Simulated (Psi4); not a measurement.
**MN15/pcseg-0 run of C2H2BF (SMILES C#CBF)**

What is the vertical singlet–triplet gap of C2H2BF at MN15/pcseg-0? 

The calculation is run with Psi4 1.11.

2 further runs of the same task are left out: 2 set aside as unsound or not needed.

### Step 1. The structure to begin with

The species is C2H2BF (6 atoms), meant as a singlet with charge 0. As SMILES, `C#CBF`. Geometry: relaxed at PBE0-D4/def2-TZVP.

Bond lengths: C1–C2 1.206 Å, C2–B3 1.520 Å, B3–F4 1.320 Å, C1–H5 1.066 Å, B3–H6 1.195 Å. Angles: C1–C2–B3 177.2°, C2–B3–F4 119.6°, C2–C1–H5 179.5°, C2–B3–H6 122.2°, F4–B3–H6 118.2°.

### Step 2. Energy and forces at MN15/pcseg-0

Contents of input.inp:

```
memory 1600 MB

molecule {
  0 1
  C     -0.021100     0.988400    -1.258500
  C      0.000900     0.222400    -0.327200
  B      0.026000    -0.684600     0.891800
  F      0.064900    -1.994400     0.729000
  H     -0.040400     1.658500    -2.087600
  H      0.011700    -0.254300     2.006400
  symmetry c1
}

set basis pcseg-0
set reference rks
set scf_type pk

result, w = gradient("mn15", return_wfn=True)
print_variables()
```

Launch:

```bash
psi4 -n 1 input.inp input.out
```

input.out:

```text
[...]
  Running in c1 symmetry.
[...]
  Nuclear repulsion =   82.590252321099513
[...]
  Multiplicity = 1
[...]
  Nalpha       = 14
  Nbeta        = 14
[...]
    Number of basis functions: 40
[...]
   @RKS iter   1:  -201.21331877514712   -7.14673e-01   1.19398e-02 DIIS/ADIIS
[...]
   @RKS iter  11:  -201.32084992071839   -3.06954e-12   6.70485e-09 DIIS
[...]
    Orbital Energies [Eh]
    ---------------------
    Doubly Occupied:
       1A    -24.307728     2A    -10.073916     3A    -10.048353
       4A     -6.783917     5A     -1.263237     6A     -0.820541
       7A     -0.636976     8A     -0.591422     9A     -0.549823
      10A     -0.525031    11A     -0.516660    12A     -0.398640
      13A     -0.358167    14A     -0.345722
[...]
  @RKS Final Energy:  -201.32084992071839
   => Energetics <=
    Nuclear Repulsion Energy =             82.5902523210995128
    One-Electron Energy =                -438.0543966675357979
    Two-Electron Energy =                 168.9235713083280359
    DFT Exchange-Correlation Energy =     -14.7802768826101243
    Empirical Dispersion Energy =           0.0000000000000000
    VV10 Nonlocal Energy =                  0.0000000000000000
    Total Energy =                       -201.3208499207183877
[...]
 Multipole Moments:
 ------------------------------------------------------------------------------------
     Multipole            Electronic (a.u.)      Nuclear  (a.u.)        Total (a.u.)
 ------------------------------------------------------------------------------------
 L = 1.  Multiply by 2.5417464519 to convert [e a0] to [Debye]
 Dipole X            :          0.0946876           -0.1124325           -0.0177448
 Dipole Y            :         -3.2347746            3.8390780            0.6043034
 Dipole Z            :          1.2523900           -1.6125021           -0.3601121
 Magnitude           :                                                    0.7036890
[...]
  -Total Gradient:
     Atom            X                  Y                   Z
    ------   -----------------  -----------------  -----------------
       1        0.000240807415    -0.008582666086     0.011128137980
       2       -0.000177130975     0.006902726428    -0.011539160551
       3        0.001388245943    -0.047024750818    -0.008347713846
       4       -0.001473439121     0.049722926380     0.003803048014
       5        0.000069198982    -0.002568191727     0.003063962514
       6       -0.000043497219     0.001402598594     0.001887638130
[...]
```

Run time: 3.9 s. Hardware: 1 thread of AMD EPYC 9B45 (Zen 5), shared host; peak memory 0.52 GiB.

### Step 3. The triplet at the same level

Contents of job.json:

```json
{
  "schema_name": "qcschema_input",
  "schema_version": 1,
  "molecule": {
    "schema_name": "qcschema_molecule",
    "schema_version": 2,
    "symbols": ["C", "C", "B", "F", "H", "H"],
    "geometry": [-0.03987322, 1.8678053, -2.37822033, 0.00170075, 0.42027509, -0.61831839, 0.04913288, -1.2937065, 1.68525776, 0.12264323, -3.76886978, 1.37761034, -0.07634494, 3.13411078, -3.94499226, 0.0221098, -0.48055735, 3.7915465],
    "molecular_charge": 0,
    "molecular_multiplicity": 3,
    "fix_symmetry": "c1"
  },
  "driver": "gradient",
  "model": {
    "method": "mn15",
    "basis": "pcseg-0"
  },
  "keywords": {
    "reference": "uks",
    "scf_type": "pk"
  }
}
```

Launch:

```bash
psi4 --qcschema job.json -n 1 --memory 1600MB
```

stdout (excerpt; [...] marks lines left out):

```text
[...]
  Running in c1 symmetry.
[...]
  Nuclear repulsion =   82.590252347752326
[...]
  Multiplicity = 3
[...]
  Nalpha       = 15
  Nbeta        = 13
[...]
    Number of basis functions: 40
[...]
   @UKS iter   1:  -201.00591937772720   -5.07274e-01   1.18075e-02 DIIS/ADIIS
[...]
   @UKS iter  20:  -201.13518293565178    3.15481e-12   4.02986e-09 DIIS
[...]
   @S^2 Observed:                2.005549858E+00
[...]
  @UKS Final Energy:  -201.13518293565178
   => Energetics <=
    Nuclear Repulsion Energy =             82.5902523477523260
    One-Electron Energy =                -437.8172759376759586
    Two-Electron Energy =                 168.8716384965668738
    DFT Exchange-Correlation Energy =     -14.7797978422950145
    Empirical Dispersion Energy =           0.0000000000000000
    VV10 Nonlocal Energy =                  0.0000000000000000
    Total Energy =                       -201.1351829356517840
[...]
 Multipole Moments:
 ------------------------------------------------------------------------------------
     Multipole            Electronic (a.u.)      Nuclear  (a.u.)        Total (a.u.)
 ------------------------------------------------------------------------------------
 L = 1.  Multiply by 2.5417464519 to convert [e a0] to [Debye]
 Dipole X            :          0.0777452           -0.1124325           -0.0346873
 Dipole Y            :         -2.6395772            3.8390780            1.1995008
 Dipole Z            :          0.6508754           -1.6125021           -0.9616267
 Magnitude           :                                                    1.5377683
[...]
  -Total Gradient:
     Atom            X                  Y                   Z
    ------   -----------------  -----------------  -----------------
       1        0.003344017467    -0.117114845686     0.143001519955
       2       -0.003445514412     0.122271276988    -0.169863493544
       3        0.002086816565    -0.071769237057     0.019699612192
       4       -0.002278276458     0.076767153810     0.005136293470
       5        0.000024993937    -0.000936386498     0.001726601378
       6        0.000272760511    -0.009388196359     0.000293348340
[...]
```

The result, in JSON:

```text
{
 "driver": "gradient",
 "model": {
  "method": "mn15",
  "basis": "pcseg-0"
 },
 "success": true,
 "return_result": [0.0033440174667549514, -0.1171148456855048, 0.143001519955386, -0.003445514411529903, 0.12227127698774312, -0.16986349354410102, 0.002086816564932618, -0.07176923705727721, 0.0196996121918453, -0.0022782764576926755, 0.07676715380960439, 0.005136293470432339, 2.49939373494169e-05, -0.000936386497796024, 0.0017266013783356488, 0.0002727605113824335, -0.00938819635877738, 0.00029334833954600126],
 "properties": {
  "calcinfo_nbasis": 40,
  "calcinfo_nmo": 40,
  "calcinfo_nalpha": 15,
  "calcinfo_nbeta": 13,
  "calcinfo_natom": 6,
  "nuclear_repulsion_energy": 82.59025234775233,
  "return_energy": -201.13518293565178,
  "return_gradient": [0.0033440174667549514, -0.1171148456855048, 0.143001519955386, -0.003445514411529903, 0.12227127698774312, -0.16986349354410102, 0.002086816564932618, -0.07176923705727721, 0.0196996121918453, -0.0022782764576926755, 0.07676715380960439, 0.005136293470432339, 2.49939373494169e-05, -0.000936386497796024, 0.0017266013783356488, 0.0002727605113824335, -0.00938819635877738, 0.00029334833954600126],
  "scf_one_electron_energy": -437.81727593767596,
  "scf_two_electron_energy": 168.87163849656687,
  "scf_xc_energy": -14.779797842295014,
  "scf_dipole_moment": [-0.03468731210865014, 1.199500804528709, -0.9616266739654176],
  "scf_total_energy": -201.13518293565178,
  "scf_total_gradient": [0.0033440174667549514, -0.1171148456855048, 0.143001519955386, -0.003445514411529903, 0.12227127698774312, -0.16986349354410102, 0.002086816564932618, -0.07176923705727721, 0.0196996121918453, -0.0022782764576926755, 0.07676715380960439, 0.005136293470432339, 2.49939373494169e-05, -0.000936386497796024, 0.0017266013783356488, 0.0002727605113824335, -0.00938819635877738, 0.00029334833954600126],
  "scf_iterations": 20
 }
}
```

It took 8.7 s on 1 thread of AMD EPYC 9B45 (Zen 5), shared host; peak memory 0.52 GiB.

### Step 4. Results

At MN15/pcseg-0:

| quantity | value |
| --- | --- |
| singlet: total energy | -201.32085 Eh |
| singlet: dipole moment | 1.79 D |
| singlet: HOMO energy | -9.41 eV |
| singlet: LUMO energy | -1.23 eV |
| singlet: HOMO–LUMO gap | 8.18 eV |
| singlet: largest force on an atom | 2.565 eV/Å |
| triplet: total energy | -201.13518 Eh |
| triplet: dipole moment | 3.91 D |
| triplet: HOMO energy (highest over α and β) | -4.55 eV |
| triplet: ⟨S²⟩ | 2.006 |
| triplet: largest force on an atom | 10.764 eV/Å |
| vertical energy of the triplet above the singlet | 5.052 eV |

At this shape the triplet lies 5.05 eV (117 kcal/mol) above the singlet. The largest force (singlet) is 2.57 eV/Å: the shape isn't a stationary point for this species at this level.
